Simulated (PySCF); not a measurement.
# C₅H₇FS: runs on many settings

Which settings matter for C₅H₇FS (`C[C@@H]1CC(F)=CS1`)?

Programs: PySCF 2.14.0, with density-fitted response routines of our own. Each step states its level of theory. These are calculated values for one molecule in the gas phase, unless marked as measured. Atoms are numbered from 0 throughout.

### Step 1. The starting structure

14 atoms, charge 0, multiplicity 1; geometry from: GFN2-xTB.

Bonds of the start (Å): C0–C1 1.52, C1–C2 1.53, C2–C3 1.50, C3–F4 1.35, C3–C5 1.33, C5–S6 1.75, S6–C1 1.86, C0–H7 1.09, C0–H8 1.09, C0–H9 1.09, C1–H10 1.09, C2–H11 1.09, C2–H12 1.09, C5–H13 1.07.

### Step 2. NMR shieldings: PBE0/pcSseg-1

What the job is given:

```
{"job": {"kind": "nmr", "xc": "PBE0", "basis": "pcSseg-1"}, "charge": 0, "multiplicity": 1}
C      1.780850    -0.023302     0.141747
C      0.513794    -0.650775    -0.416428
C     -0.493379     0.393991    -0.903473
C     -1.490911     0.568692     0.199657
F     -2.314769     1.632867     0.152330
C     -1.523112    -0.348270     1.155665
S     -0.326226    -1.599933     0.938015
H      2.432435    -0.789738     0.554389
H      1.532911     0.680952     0.933067
H      2.317899     0.504730    -0.644103
H      0.759480    -1.375666    -1.192750
H     -1.009663     0.062565    -1.810274
H      0.003863     1.340077    -1.128365
H     -2.183851    -0.396664     1.998358
```

Method: GIAO PBE0/pcSseg-1 NMR shielding, non-relativistic, gas phase.

Run with:

```bash
> OMP_NUM_THREADS=1 python probes_run.py task.json out
```

One launch serves the whole session: the jobs run in the order shown.

Log:

```text
coarse grid: 12480 points
cycle   1  E = -692.1401827995  dE =  9.938e-01  |g| = 4.757e-01  |ddm| = 3.476e+00
cycle   2  E = -692.1210210766  dE =  1.916e-02  |g| = 6.006e-01  |ddm| = 8.024e-01
cycle   3  E = -692.1844847469  dE = -6.346e-02  |g| = 8.357e-02  |ddm| = 4.532e-01
cycle   4  E = -692.1857967060  dE = -1.312e-03  |g| = 3.751e-02  |ddm| = 9.861e-02
cycle   5  E = -692.1861311270  dE = -3.344e-04  |g| = 1.028e-02  |ddm| = 4.477e-02
cycle   6  E = -692.1861526188  dE = -2.149e-05  |g| = 3.809e-03  |ddm| = 1.345e-02
cycle   7  E = -692.1861556941  dE = -3.075e-06  |g| = 7.181e-04  |ddm| = 3.622e-03
final grid: 117000 points
cycle   8  E = -692.2378977852  dE = -3.050e-05  |g| = 1.013e-02  |ddm| = 2.806e-02
cycle   9  E = -692.2378729491  dE =  2.484e-05  |g| = 1.450e-02  |ddm| = 2.287e-02
cycle  10  E = -692.2379224037  dE = -4.945e-05  |g| = 1.250e-03  |ddm| = 1.452e-02
cycle  11  E = -692.2379227095  dE = -3.058e-07  |g| = 3.133e-04  |ddm| = 1.191e-03
cycle  12  E = -692.2379227291  dE = -1.957e-08  |g| = 1.325e-04  |ddm| = 3.419e-04
cycle  13  E = -692.2379227329  dE = -3.765e-09  |g| = 3.738e-05  |ddm| = 1.355e-04
cycle  14  E = -692.2379227332  dE = -3.402e-10  |g| = 8.747e-06  |ddm| = 5.540e-05
converged SCF energy = -692.2379227332

GIAO shielding tensors (ppm)
atom      isotropic    diamagn.    paramagn.     s11        s22        s33       span
  0 C      159.861     247.047     -87.186    131.247    164.024    184.312     53.065
  1 C      143.016     248.839    -105.823    114.747    148.941    165.359     50.613
  2 C      144.935     249.107    -104.172    121.003    149.793    164.008     43.005
  3 C       29.241     250.856    -221.614    -52.253     45.485     94.491    146.744
  4 F      297.625     472.443    -174.818    186.310    307.330    399.236    212.925
  5 C       79.286     261.383    -182.098     -5.851    103.148    140.559    146.410
  6 S      441.141    1056.113    -614.971    271.345    333.357    718.722    447.376
  7 H       30.447      29.274       1.173     25.757     28.300     37.284     11.527
  8 H       30.140      29.779       0.361     26.289     29.441     34.691      8.401
  9 H       30.607      29.420       1.187     25.965     27.740     38.116     12.152
 10 H       28.366      31.086      -2.721     24.220     26.398     34.479     10.258
 11 H       28.353      29.091      -0.738     23.933     26.534     34.592     10.659
 12 H       29.423      30.498      -1.075     25.487     28.369     34.413      8.926
 13 H       26.302      30.106      -3.804     23.572     25.648     29.686      6.114
```

It took 65 s on 1 thread, shared host.

Shifts follow as δ = σ(reference) − σ, with reference shieldings (ppm) from runs at the same level and on the same kind of geometry: 1H TMS 31.72, 13C TMS 186.9, 19F CFCl3 170.9, 33S CS2 504. The references are single molecules in the gas phase, so shifts against H2O, NH3, PH3, H3PO4 or CFCl3 are not on the usual liquid scales and can be off by tens of ppm. Atoms listed in one row are averaged.

| atoms | environment | σ (ppm) | δ (ppm) | δ scaled to CDCl3 |
| --- | --- | --- | --- | --- |
| C3 | fully substituted alkene carbon | 29.2 | 157.7 | 152.0 |
| C5 | alkene CH | 79.3 | 107.6 | 98.7 |
| C1 | sp3 CH bonded to S | 143.0 | 43.9 | 36.5 |
| C2 | allylic sp3 CH2 | 144.9 | 42.0 | 39.1 |
| C0 | methyl carbon | 159.9 | 27.1 | 24.5 |
| H13 | hydrogen on an alkene CH | 26.30 | 5.41 | 5.21 |
| H11 | hydrogen on an allylic sp3 CH2 | 28.35 | 3.36 | 3.28 |
| H10 | hydrogen on an sp3 CH bonded to S | 28.37 | 3.35 | 3.26 |
| H12 | hydrogen on an allylic sp3 CH2 | 29.42 | 2.29 | 2.27 |
| H7, H8, H9 | hydrogen on a methyl carbon | 30.40 | 1.32 | 1.35 |
| F4 | vinylic fluorine | 297.6 | -126.7 | – |
| S6 | sulfide sulfur | 441 | 63 | – |

The scaled column applies a straight-line fit of computed shieldings to shifts measured in CDCl3, with any fitted terms for Cl, Br or S neighbours, and one for carbons that bear F (root-mean-square error 0.16 ppm for H, 1.9 ppm for C).

Charges from the same density, by scheme (e):

| atoms | Mulliken | IAO | Hirshfeld | ESP fit |
| --- | --- | --- | --- | --- |
| C0 | -0.19 | -0.42 | -0.13 | -0.44 |
| C1 | -0.44 | -0.16 | -0.01 | 0.22 |
| C2 | -0.15 | -0.29 | -0.08 | -0.42 |
| C3 | 0.24 | 0.26 | 0.07 | 0.39 |
| F4 | -0.27 | -0.27 | -0.09 | -0.21 |
| C5 | -0.25 | -0.34 | -0.10 | -0.46 |
| S6 | 0.09 | 0.13 | 0.01 | -0.15 |

Mayer bond orders: C0–C1 0.99, C1–C2 0.97, C2–C3 1.04, C3–F4 0.95, C3–C5 1.79, C5–S6 1.00, S6–C1 0.99.

Ring of atoms C1, C2, C3, C5, S6: NICS(0) -7.2, NICS(1) -3.0, NICS(1)zz -1.0 ppm (means of both faces).

Orbitals, density, ELF and potential are computed afterwards from the orbital file.

Frontier orbitals at PBE0/pcSseg-1, with the share of their density that lies nearest to each atom:

| orbital | energy (eV) | lies on |
| --- | --- | --- |
| HOMO | -5.89 | S6 51 %; C3 19 %; C5 12 % |
| LUMO | 0.38 | C3, C5 about 28 % each; S6 14 %; H13 9 % |

ELF in a plane through or near 6 of the atoms.

Ten even steps from ' ' (0.00) to '@' (1.00):
```
                                                        
                                                        
                        ..::::                          
                      ::++**++::        ::::            
                      --**####--..  ::**@@@@**          
          ++@@@@**::  ..==##**--::--##@@@@@@@@--        
        ::@@@@@@@@##..  ..--==--==**%%@@@@@@@@--        
        --@@@@@@@@%%--..    ..--++**==**%%%%++          
        ..++%%@@**::====::    ::**%%##++::..            
          ..==**..%%::**--..  ::++####++..              
          ++%%@@@@++++==::..::++##::..--====--..        
        ::@@@@@@@@@@--  ..====**%%++==########--..      
        ..%%@@@@@@%%    ==%%%%****==--**%%%%##--..      
          ==@@@@##::  ==@@@@@@%%==  ..++%%%%++::        
            ..::      ##@@@@@@%%==    ::++==::          
                      ==%%@@%%==..                      
                        ..::..                          
                                                        
                                                        
                                                        
```
The map spans 10.2 Å across and 8.6 Å up, centred on the molecule. Atoms in the plane (x, y in Å): C0 (-1.7, 0.3), C3 (1.6, -0.3), H7 (-2.4, 1.1), H9 (-2.3, -0.6), H12 (0.0, -1.7), H13 (2.4, 1.7).

On the surface of density 0.002 e/bohr³ the electrostatic potential runs from -0.90 V near S6 to 0.99 V near H13.

### Step 3. TDDFT and polarisability: PBE0/def2-SVPD

Same as in step 2 but for these lines:

```diff
@@ -1,2 +1,2 @@
-{"job": {"kind": "nmr", "xc": "PBE0", "basis": "pcSseg-1"}, "charge": 0, "multiplicity": 1}
+{"job": {"kind": "uv", "xc": "PBE0", "basis": "def2-SVPD", "nstates": 6, "ntriplets": 2}, "charge": 0, "multiplicity": 1}
 C      1.780850    -0.023302     0.141747
```

Level: TDDFT PBE0/def2-SVPD, vertical, gas phase, core orbitals frozen in the response.

Log:

```text
coarse grid: 12480 points
cycle   1  E = -691.8505638618  dE =  9.346e-01  |g| = 4.413e-01  |ddm| = 5.630e+00
cycle   2  E = -691.8334262969  dE =  1.714e-02  |g| = 5.523e-01  |ddm| = 1.229e+00
cycle   3  E = -691.8915074789  dE = -5.808e-02  |g| = 8.160e-02  |ddm| = 6.639e-01
cycle   4  E = -691.8928122229  dE = -1.305e-03  |g| = 3.585e-02  |ddm| = 1.871e-01
cycle   5  E = -691.8931237447  dE = -3.115e-04  |g| = 1.014e-02  |ddm| = 7.903e-02
cycle   6  E = -691.8931456401  dE = -2.190e-05  |g| = 3.721e-03  |ddm| = 2.170e-02
cycle   7  E = -691.8931487465  dE = -3.106e-06  |g| = 6.318e-04  |ddm| = 6.972e-03
final grid: 117000 points
cycle   8  E = -691.9719072706  dE = -2.735e-05  |g| = 1.010e-02  |ddm| = 1.076e-01
cycle   9  E = -691.9718800162  dE =  2.725e-05  |g| = 1.461e-02  |ddm| = 3.893e-02
cycle  10  E = -691.9719326022  dE = -5.259e-05  |g| = 1.275e-03  |ddm| = 2.527e-02
cycle  11  E = -691.9719329531  dE = -3.509e-07  |g| = 3.044e-04  |ddm| = 2.765e-03
cycle  12  E = -691.9719329731  dE = -1.996e-08  |g| = 1.253e-04  |ddm| = 7.120e-04
cycle  13  E = -691.9719329766  dE = -3.497e-09  |g| = 3.752e-05  |ddm| = 2.706e-04
cycle  14  E = -691.9719329769  dE = -3.647e-10  |g| = 9.544e-06  |ddm| = 9.135e-05
converged SCF energy = -691.9719329769

Static polarisability (au): isotropic 76.539, principal 62.391 80.580 86.646

Singlet excitations
state   eV       nm        f      main configurations
  1   4.5651    271.6   0.00091   H->L 0.73, H->L+1 0.22
  2   5.2720    235.2   0.06931   H->L+1 0.72, H->L 0.18
  3   5.5137    224.9   0.03968   H->L+2 0.89
  4   5.7744    214.7   0.01400   H->L+3 0.96
  5   6.2037    199.9   0.02140   H->L+4 0.82, H->L+5 0.14
  6   6.3964    193.8   0.00529   H->L+5 0.76, H->L+4 0.15

Triplet excitations (Tamm-Dancoff, eV): 3.6290 4.1732
```

Wall time 80 s (1 thread, shared host).

The orbitals next to the gap, with their largest atomic shares:

| orbital | eV | atoms |
| --- | --- | --- |
| HOMO−3 | -9.98 | C1 19 %, C0 14 %, F4 13 % |
| HOMO−2 | -9.26 | S6 50 %, C1 15 %, C5 8 % |
| HOMO−1 | -8.93 | S6 31 %, C5 30 %, C3 14 % |
| HOMO | -5.90 | S6 47 %, C3 17 %, C5 16 % |
| LUMO | 0.17 | S6 43 %, C5 16 %, C3 13 % |
| LUMO+1 | 0.28 | S6 25 %, C5 21 %, C3 16 % |
| LUMO+2 | 0.67 | S6 20 %, C0 11 %, C3 11 % |

With each of the 6 states as a Gaussian band of 0.4 eV half-width at 1/e, the curve within the window shown has maxima at 230 nm (ε 4,300) L/(mol cm). Beyond the last state computed it falls off for lack of states. The curve at chosen wavelengths:

(nm, ε (L/mol/cm)): (185, 315), (190, 678), (195, 1056), (200, 1323), (205, 1543), (210, 1918), (215, 2555), (221, 3491), (226, 4093), (231, 4268), (236, 3946), (241, 3250), (246, 2403), (251, 1613), (256, 995), (261, 575), (266, 319), (271, 175), (276, 99), (282, 54), (287, 35), (292, 23), (297, 16), (302, 10), (307, 7), (312, 4)

Leading natural transition orbitals of singlet state 2: the hole lies on S6 58 %; C3 16 %; C5 9 %; the particle on C3, C5 about 18 % each; H11, H13 about 11 % each; H10 9 %.

Leading natural transition orbitals of singlet state 1: the hole lies on S6 56 %; C3 18 %; C5 10 %; the particle on S6 47 %; C1 13 %; C5 8 %.

Ground-state properties from the same run:

| property | computed |
| --- | --- |
| dipole moment (D) | 1.74 |
| polarisability (Å³) | 11.34 |
| HOMO–LUMO gap (eV) | 6.07 |
| −ε(HOMO) (eV) | 5.90 |

### Step 4. Nuclear shieldings: PBE0/cc-pVDZ

Same as in step 3 but for these lines:

```diff
@@ -1,2 +1,2 @@
-{"job": {"kind": "uv", "xc": "PBE0", "basis": "def2-SVPD", "nstates": 6, "ntriplets": 2}, "charge": 0, "multiplicity": 1}
+{"job": {"kind": "nmr", "xc": "PBE0", "basis": "cc-pVDZ", "pop": true, "grid": 1, "scf": {"aux": "def2-qzvpp-jkfit"}}, "charge": 0, "multiplicity": 1}
 C      1.780850    -0.023302     0.141747
```

Method: GIAO PBE0/cc-pVDZ NMR shielding, non-relativistic, gas phase.

Log:

```text
final grid: 54824 points
cycle   1  E = -692.2595521355  dE =  1.034e+00  |g| = 4.824e-01  |ddm| = 6.832e+00
cycle   2  E = -692.2381620950  dE =  2.139e-02  |g| = 6.103e-01  |ddm| = 1.662e+00
cycle   3  E = -692.3061060763  dE = -6.794e-02  |g| = 8.282e-02  |ddm| = 8.831e-01
cycle   4  E = -692.3075319091  dE = -1.426e-03  |g| = 3.297e-02  |ddm| = 1.705e-01
cycle   5  E = -692.3077906204  dE = -2.587e-04  |g| = 1.021e-02  |ddm| = 6.219e-02
cycle   6  E = -692.3078143902  dE = -2.377e-05  |g| = 3.561e-03  |ddm| = 2.143e-02
cycle   7  E = -692.3078173555  dE = -2.965e-06  |g| = 6.618e-04  |ddm| = 5.612e-03
cycle   8  E = -692.3078174715  dE = -1.159e-07  |g| = 1.787e-04  |ddm| = 1.493e-03
cycle   9  E = -692.3078174790  dE = -7.461e-09  |g| = 5.144e-05  |ddm| = 3.350e-04
cycle  10  E = -692.3078174796  dE = -6.405e-10  |g| = 1.571e-05  |ddm| = 1.034e-04
converged SCF energy = -692.3078174796

GIAO shielding tensors (ppm)
atom      isotropic    diamagn.    paramagn.     s11        s22        s33       span
  0 C      172.566     245.714     -73.148    145.840    176.174    195.685     49.844
  1 C      154.119     246.238     -92.120    125.665    159.762    176.929     51.264
  2 C      158.337     248.702     -90.365    134.342    163.003    177.666     43.324
  3 C       50.009     250.415    -200.406    -24.209     66.337    107.898    132.106
  4 F      309.725     469.529    -159.803    201.908    316.539    410.730    208.822
  5 C       96.462     258.971    -162.509     19.658    115.584    154.146    134.488
  6 S      507.630    1058.153    -550.523    367.033    396.030    759.826    392.792
  7 H       30.578      29.511       1.066     26.000     28.628     37.104     11.104
  8 H       30.195      31.014      -0.819     26.528     29.476     34.581      8.054
  9 H       30.723      29.787       0.937     26.166     27.974     38.030     11.863
 10 H       28.453      31.138      -2.685     24.454     26.533     34.372      9.918
 11 H       28.504      29.246      -0.742     24.182     26.744     34.586     10.404
 12 H       29.519      31.298      -1.779     25.628     28.552     34.377      8.748
 13 H       26.586      30.633      -4.047     24.020     26.038     29.700      5.680
```

Wall time 28 s (1 thread, shared host).

This run: δ C3 149.1, C5 102.7, C1 45.0, C2 40.8, H13 5.16, H10 3.29 ppm.

### Step 5. Ultraviolet spectrum: KT2/ANO-RCC-VDZP

Same as in step 4 but for these lines:

```diff
@@ -1,2 +1,2 @@
-{"job": {"kind": "nmr", "xc": "PBE0", "basis": "cc-pVDZ", "pop": true, "grid": 1, "scf": {"aux": "def2-qzvpp-jkfit"}}, "charge": 0, "multiplicity": 1}
+{"job": {"kind": "uv", "xc": "KT2", "basis": "ANO-RCC-VDZP", "nstates": 3, "ntriplets": 2, "tda": true, "scf": {"conv": 0.1, "max_cycle": 59}}, "charge": 0, "multiplicity": 1}
 C      1.780850    -0.023302     0.141747
```

Level: TDA KT2/ANO-RCC-VDZP, vertical, gas phase, core orbitals frozen in the response.

Log:

```text
final grid: 117000 points
cycle   1  E = -700.4217690638  dE =  8.732e-01  |g| = 6.305e-01  |ddm| = 5.361e+00
cycle   2  E = -700.2917468675  dE =  1.300e-01  |g| = 1.029e+00  |ddm| = 1.522e+00
cycle   3  E = -700.5092087976  dE = -2.175e-01  |g| = 1.393e-01  |ddm| = 9.618e-01
cycle   4  E = -700.5133030040  dE = -4.094e-03  |g| = 4.492e-02  |ddm| = 1.706e-01
converged SCF energy = -700.5133030040

Static polarisability (au): isotropic 71.540, principal 53.753 77.594 83.273

Singlet excitations
state   eV       nm        f      main configurations
  1   4.1635    297.8   0.00081   H->L 0.93
  2   4.4795    276.8   0.02338   H->L+2 0.69, H->L+1 0.28
  3   5.2548    235.9   0.07805   H->L+1 0.47, H->L+2 0.25, H->L+4 0.08

Triplet excitations (Tamm-Dancoff, eV): 3.5605 3.8044
```

It took 68 s on 1 thread, shared host.

It converged, yet the result is unsound: the SCF threshold of 0.1 Eh is far too loose. Its HOMO lies at -4.74 eV, against -5.90 eV in step 3 (PBE0/def2-SVPD), a different level, so the two don't compare directly.

[end of part 1 of 2]
